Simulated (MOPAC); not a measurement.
# CH6FGeNO (SMILES [OH][GeH2][NH]CF) at PM7

What is the adiabatic ionisation energy of CH6FGeNO at PM7? 

Program for the calculation: MOPAC 23.2.5.

2 further runs of the same task are left out: 2 set aside as unsound or not needed.

## (1) The molecule

The species is CH6FGeNO (11 atoms), meant as a singlet with charge 0. SMILES: `[OH][GeH2][NH]CF`. All atoms were displaced at random from a relaxed shape. The run starts from this shape.

Bond lengths: O1–Ge2 1.797 Å, Ge2–N3 1.829 Å, N3–C4 1.401 Å, C4–F5 1.420 Å, O1–H6 0.963 Å, Ge2–H7 1.539 Å, Ge2–H8 1.527 Å, N3–H9 1.008 Å, C4–H10 1.090 Å, C4–H11 1.098 Å. Some angles: O1–Ge2–N3 111.1°, Ge2–N3–C4 118.4°, N3–C4–F5 112.9°, O1–Ge2–H7 110.9°, O1–Ge2–H8 104.2°, N3–Ge2–H7 106.1°, N3–Ge2–H8 109.4°, Ge2–O1–H6 110.0°, Ge2–N3–H9 116.2°, C4–N3–H9 113.9°.

## (2) A geometry optimisation at PM7

File calc.mop:

```
PM7 PRECISE MULLIK GNORM=0.01 CYCLES=300 DISP THREADS=1 AUX(PRECISION=6)
CH6FGeNO charge 0

O     -1.356631 +1     1.304699 +1    -1.248569 +1
Ge    -1.304511 +1    -0.183646 +1    -0.243468 +1
N      0.393765 +1    -0.855433 +1    -0.150151 +1
C      1.314295 +1    -0.222888 +1     0.695804 +1
F      1.606722 +1     1.108320 +1     0.296326 +1
H     -0.650667 +1     1.904253 +1    -0.984820 +1
H     -1.725333 +1     0.118174 +1     1.205303 +1
H     -2.199337 +1    -1.171277 +1    -0.988700 +1
H      0.791863 +1    -1.179032 +1    -1.017843 +1
H      2.287335 +1    -0.713885 +1     0.713932 +1
H      0.914950 +1    -0.140701 +1     1.715214 +1
```

Launch:

```console
$ mopac calc.mop
```

calc.out:

```text
MOPAC v23.2.5
PM7 CALCULATION RESULTS
[...]
 *  GNORM      - EXIT WHEN GRADIENT NORM DROPS BELOW 0.010
[...]
           Empirical Formula: C H6 N O Ge F  =    11 atoms
      MOLECULAR POINT GROUP   :   C1
[...]
 CYCLE:     1 TIME:   0.000 TIME LEFT:  2.00D  GRAD.:    93.596 HEAT: -90.83072
[...]
 CYCLE:    66 TIME:   0.004 TIME LEFT:  2.00D  GRAD.:     0.008 HEAT: -98.92898
[...]
     SCF FIELD WAS ACHIEVED
[...]
                              SUM =        -98.92898 KCAL/MOL = FINAL HEAT OF FORMATION
          TOTAL ENERGY            =      -1239.42801 EV
          ELECTRONIC ENERGY       =      -3588.27979 EV
          CORE-CORE REPULSION     =       2348.85178 EV
          COSMO AREA              =        125.28 SQUARE ANGSTROMS
          COSMO VOLUME            =        116.23 CUBIC ANGSTROMS
          GRADIENT NORM           =          0.00774          =       0.00233 PER ATOM
          IONIZATION POTENTIAL    =          9.758427 EV
          HOMO LUMO ENERGIES (EV) =         -9.758 -0.273
          NO. OF FILLED LEVELS    =         16
          MOLECULAR WEIGHT        =        139.6529         POINT GROUP:  C1
[...]
                             CARTESIAN COORDINATES
   1    O       -1.367863102     1.268292099    -1.071357757
   2   Ge       -1.330781763    -0.199195420    -0.254809946
   3    N        0.404765756    -0.821471552    -0.163262343
   4    C        1.319201798    -0.172393513     0.735666119
   5    F        1.717297962     1.039656983     0.233047666
   6    H       -0.807839830     1.952132950    -1.271398180
   7    H       -1.842086714     0.110931494     1.124761013
   8    H       -2.094270078    -1.108876912    -1.180217990
   9    H        0.808555645    -1.072933298    -1.050446689
  10    H        2.244750391    -0.798899567     0.863715274
  11    H        0.839375628     0.009383768     1.732877140
           Empirical Formula: C H6 N O Ge F  =    11 atoms
[...]
              NET ATOMIC CHARGES AND DIPOLE CONTRIBUTIONS
  ATOM NO.   TYPE          CHARGE      No. of ELECS.   s-Pop       p-Pop
    1          O          -0.855510        6.8555     1.65540     5.20011
    2         Ge           0.413249        3.5868     1.10008     2.48667
    3          N          -0.694858        5.6949     1.62782     4.06704
    4          C           0.141883        3.8581     1.10703     2.75109
    5          F          -0.270948        7.2709     1.97126     5.29969
    6          H           0.383183        0.6168     0.61682
    7          H           0.161013        0.8390     0.83899
    8          H           0.179375        0.8206     0.82062
    9          H           0.281122        0.7189     0.71888
   10          H           0.128229        0.8718     0.87177
   11          H           0.133263        0.8667     0.86674
 DIPOLE           X         Y         Z       TOTAL
 POINT-CHG.    -1.412    -3.547     2.375     4.497
 HYBRID         0.963     1.139    -0.979     1.784
 SUM           -0.449    -2.409     1.397     2.820
[...]
 * JOB ENDED NORMALLY *
[...]
```

Wall time 0.12 s (1 thread of Intel Xeon 6975P-C (Granite Rapids), shared host).

Steps, from the record of the run:

| step | energy from the first frame kept (eV) | largest force (eV/Å) |
| --- | --- | --- |
| 0 | 0.0000 | 2.4115 |
| 3 | -0.2614 | 1.0781 |
| 6 | -0.3116 | 0.4216 |
| 9 | -0.3372 | 0.1921 |
| 12 | -0.3425 | 0.0693 |
| 15 | -0.3443 | 0.0701 |
| 18 | -0.3463 | 0.0540 |
| 21 | -0.3478 | 0.0419 |
| 24 | -0.3486 | 0.0387 |
| 27 | -0.3495 | 0.0338 |
| 30 | -0.3502 | 0.0329 |
| 33 | -0.3505 | 0.0162 |
| 36 | -0.3509 | 0.0235 |
| 39 | -0.3510 | 0.0094 |
| 42 | -0.3511 | 0.0067 |
| 45 | -0.3511 | 0.0042 |
| 48 | -0.3511 | 0.0067 |
| 51 | -0.3511 | 0.0052 |
| 54 | -0.3512 | 0.0025 |
| 57 | -0.3512 | 0.0034 |
| 60 | -0.3512 | 0.0017 |
| 63 | -0.3512 | 0.0013 |
| 65 | -0.3512 | 0.0002 |

After the run. Bond lengths: O1–Ge2 1.680 Å, Ge2–N3 1.846 Å, N3–C4 1.437 Å, C4–F5 1.371 Å, O1–H6 0.906 Å, Ge2–H7 1.504 Å, Ge2–H8 1.506 Å, N3–H9 1.007 Å, C4–H10 1.125 Å, C4–H11 1.121 Å. Some angles: O1–Ge2–N3 109.8°, Ge2–N3–C4 118.5°, N3–C4–F5 110.8°, O1–Ge2–H7 105.0°, O1–Ge2–H8 102.6°, N3–Ge2–H7 110.1°, N3–Ge2–H8 107.7°, Ge2–O1–H6 138.8°, Ge2–N3–H9 114.7°, C4–N3–H9 114.1°.

## (3) The doublet cation: a geometry optimisation at PM7

File ch6fgeno.mop:

```
PM7 CHARGE=1 DOUBLET GNORM=0.05 CYCLES=300 DISP THREADS=1 AUX(PRECISION=6)
CH6FGeNO, PM7

O     -1.367863 +1     1.268292 +1    -1.071358 +1
Ge    -1.330782 +1    -0.199195 +1    -0.254810 +1
N      0.404766 +1    -0.821472 +1    -0.163262 +1
C      1.319202 +1    -0.172394 +1     0.735666 +1
F      1.717298 +1     1.039657 +1     0.233048 +1
H     -0.807840 +1     1.952133 +1    -1.271398 +1
H     -1.842087 +1     0.110931 +1     1.124761 +1
H     -2.094270 +1    -1.108877 +1    -1.180218 +1
H      0.808556 +1    -1.072933 +1    -1.050447 +1
H      2.244750 +1    -0.798900 +1     0.863715 +1
H      0.839376 +1     0.009384 +1     1.732877 +1
```

Launch:

```console
$ mopac ch6fgeno.mop
```

ch6fgeno.out, cut to the lines that bear on the results:

```text
MOPAC v23.2.5
PM7 CALCULATION RESULTS
[...]
 *  GNORM      - EXIT WHEN GRADIENT NORM DROPS BELOW 0.050
[...]
           Empirical Formula: C H6 N O Ge F  =    11 atoms
      MOLECULAR POINT GROUP   :   C1
[...]
 CYCLE:     1 TIME:   0.004 TIME LEFT:  2.00D  GRAD.:   100.823 HEAT:  109.3285
[...]
 CYCLE:   120 TIME:   0.000 TIME LEFT:  2.00D  GRAD.:     0.070 HEAT:  86.16830
[...]
     SCF FIELD WAS ACHIEVED
[...]
                              SUM =         86.16829 KCAL/MOL = FINAL HEAT OF FORMATION
          TOTAL ENERGY            =      -1231.40383 EV
          ELECTRONIC ENERGY       =      -3498.36351 EV
          CORE-CORE REPULSION     =       2266.95968 EV
          COSMO AREA              =        130.00 SQUARE ANGSTROMS
          COSMO VOLUME            =        117.82 CUBIC ANGSTROMS
          GRADIENT NORM           =          0.06969          =       0.02101 PER ATOM
          IONIZATION POTENTIAL    =         15.497032 EV
          ALPHA SOMO LUMO (EV)    =        -15.497 -6.075
          BETA  SOMO LUMO (EV)    =        -15.628 -6.356
          NO. OF ALPHA ELECTRONS  =         16
          NO. OF BETA  ELECTRONS  =         15
          MOLECULAR WEIGHT        =        139.6529         POINT GROUP:  Cs
[...]
                             CARTESIAN COORDINATES
[...]
              NET ATOMIC CHARGES AND DIPOLE CONTRIBUTIONS
  ATOM NO.   TYPE          CHARGE      No. of ELECS.   s-Pop       p-Pop
    1          O          -0.870259        6.8703     1.59708     5.27318
    2         Ge           0.699800        3.3002     1.20492     2.09528
    3          N          -0.279824        5.2798     1.63804     3.64178
    4          C           0.017237        3.9828     1.12114     2.86162
    5          F          -0.131359        7.1314     1.97175     5.15961
    6          H           0.425669        0.5743     0.57433
    7          H           0.200274        0.7997     0.79973
    8          H           0.199221        0.8008     0.80078
    9          H           0.321233        0.6788     0.67877
   10          H           0.209014        0.7910     0.79099
   11          H           0.208993        0.7910     0.79101
 DIPOLE           X         Y         Z       TOTAL
 POINT-CHG.    -0.979    -3.135     3.133     4.538
 HYBRID         0.700     1.268    -1.196     1.878
 SUM           -0.279    -1.867     1.936     2.704
[...]
 * JOB ENDED NORMALLY *
[...]
```

Wall time 0.24 s (1 thread of Intel Xeon 6975P-C (Granite Rapids), shared host).

Steps, from the record of the run:

```
step  energy from the first frame kept (eV)  largest force (eV/Å)
   0                                 0.0000                3.0599
   5                                -0.5473                0.8508
  10                                -0.5903                0.0751
  15                                -0.5994                0.1099
  20                                -0.6551                0.4245
  25                                -0.7703                0.2116
  30                                -0.8247                0.3942
  35                                -0.8863                0.2860
  40                                -0.9368                0.5606
  45                                -0.9467                0.0581
  50                                -0.9501                0.0344
  55                                -0.9567                0.0718
  60                                -0.9610                0.0532
  65                                -0.9731                0.1972
  70                                -0.9866                0.1201
  75                                -0.9918                0.1014
  80                                -0.9992                0.1231
  85                                -1.0023                0.0359
  90                                -1.0040                0.0217
  95                                -1.0043                0.0080
 100                                -1.0043                0.0063
 105                                -1.0043                0.0158
 110                                -1.0043                0.0011
 115                                -1.0043                0.0020
 119                                -1.0043                0.0020
```

After the run. Bond lengths: O1–Ge2 1.634 Å, Ge2–N3 1.987 Å, N3–C4 1.427 Å, C4–F5 1.353 Å, O1–H6 0.900 Å, Ge2–H7 1.496 Å, Ge2–H8 1.496 Å, N3–H9 1.022 Å, C4–H10 1.139 Å, C4–H11 1.139 Å. Some angles: O1–Ge2–N3 90.8°, Ge2–N3–C4 128.6°, N3–C4–F5 110.2°, O1–Ge2–H7 107.3°, O1–Ge2–H8 107.4°, N3–Ge2–H7 104.6°, N3–Ge2–H8 104.7°, Ge2–O1–H6 177.5°, Ge2–N3–H9 113.3°, C4–N3–H9 118.1°.

## (4) Summary of results

At PM7:

```
                                                               quantity           value
                                    run 1, PM7: total energy at the end    -45.54814 Eh
                                              run 1, PM7: dipole moment          2.82 D
                                                run 1, PM7: HOMO energy        -9.76 eV
                                                run 1, PM7: LUMO energy        -0.27 eV
                                              run 1, PM7: HOMO–LUMO gap         9.48 eV
                                          run 1, PM7: dispersion energy    -1.93 kJ/mol
                                          run 1, PM7: heat of formation  -98.9 kcal/mol
                                doublet cation: total energy at the end    -45.25326 Eh
                             doublet cation: HOMO energy (over α and β)       -15.50 eV
                             doublet cation: LUMO energy (over α and β)        -6.36 eV
                                      doublet cation: dispersion energy    -1.70 kJ/mol
                                      doublet cation: heat of formation   86.2 kcal/mol
                                                   doublet cation: ⟨S²⟩           0.763
adiabatic ionisation energy (to the doublet cation, no zero-point term)        8.027 eV
```

What this shows: The adiabatic ionisation energy (to the doublet cation, no zero-point term) is 8.03 eV (774 kJ/mol). The optimisation (run 1, PM7) took 65 steps and changed the energy by -0.351 eV. Mulliken charges (run 1, PM7) run from -0.90 on O1 to +0.41 on H6. The optimisation (doublet cation) took 119 steps and changed the energy by -1.004 eV.
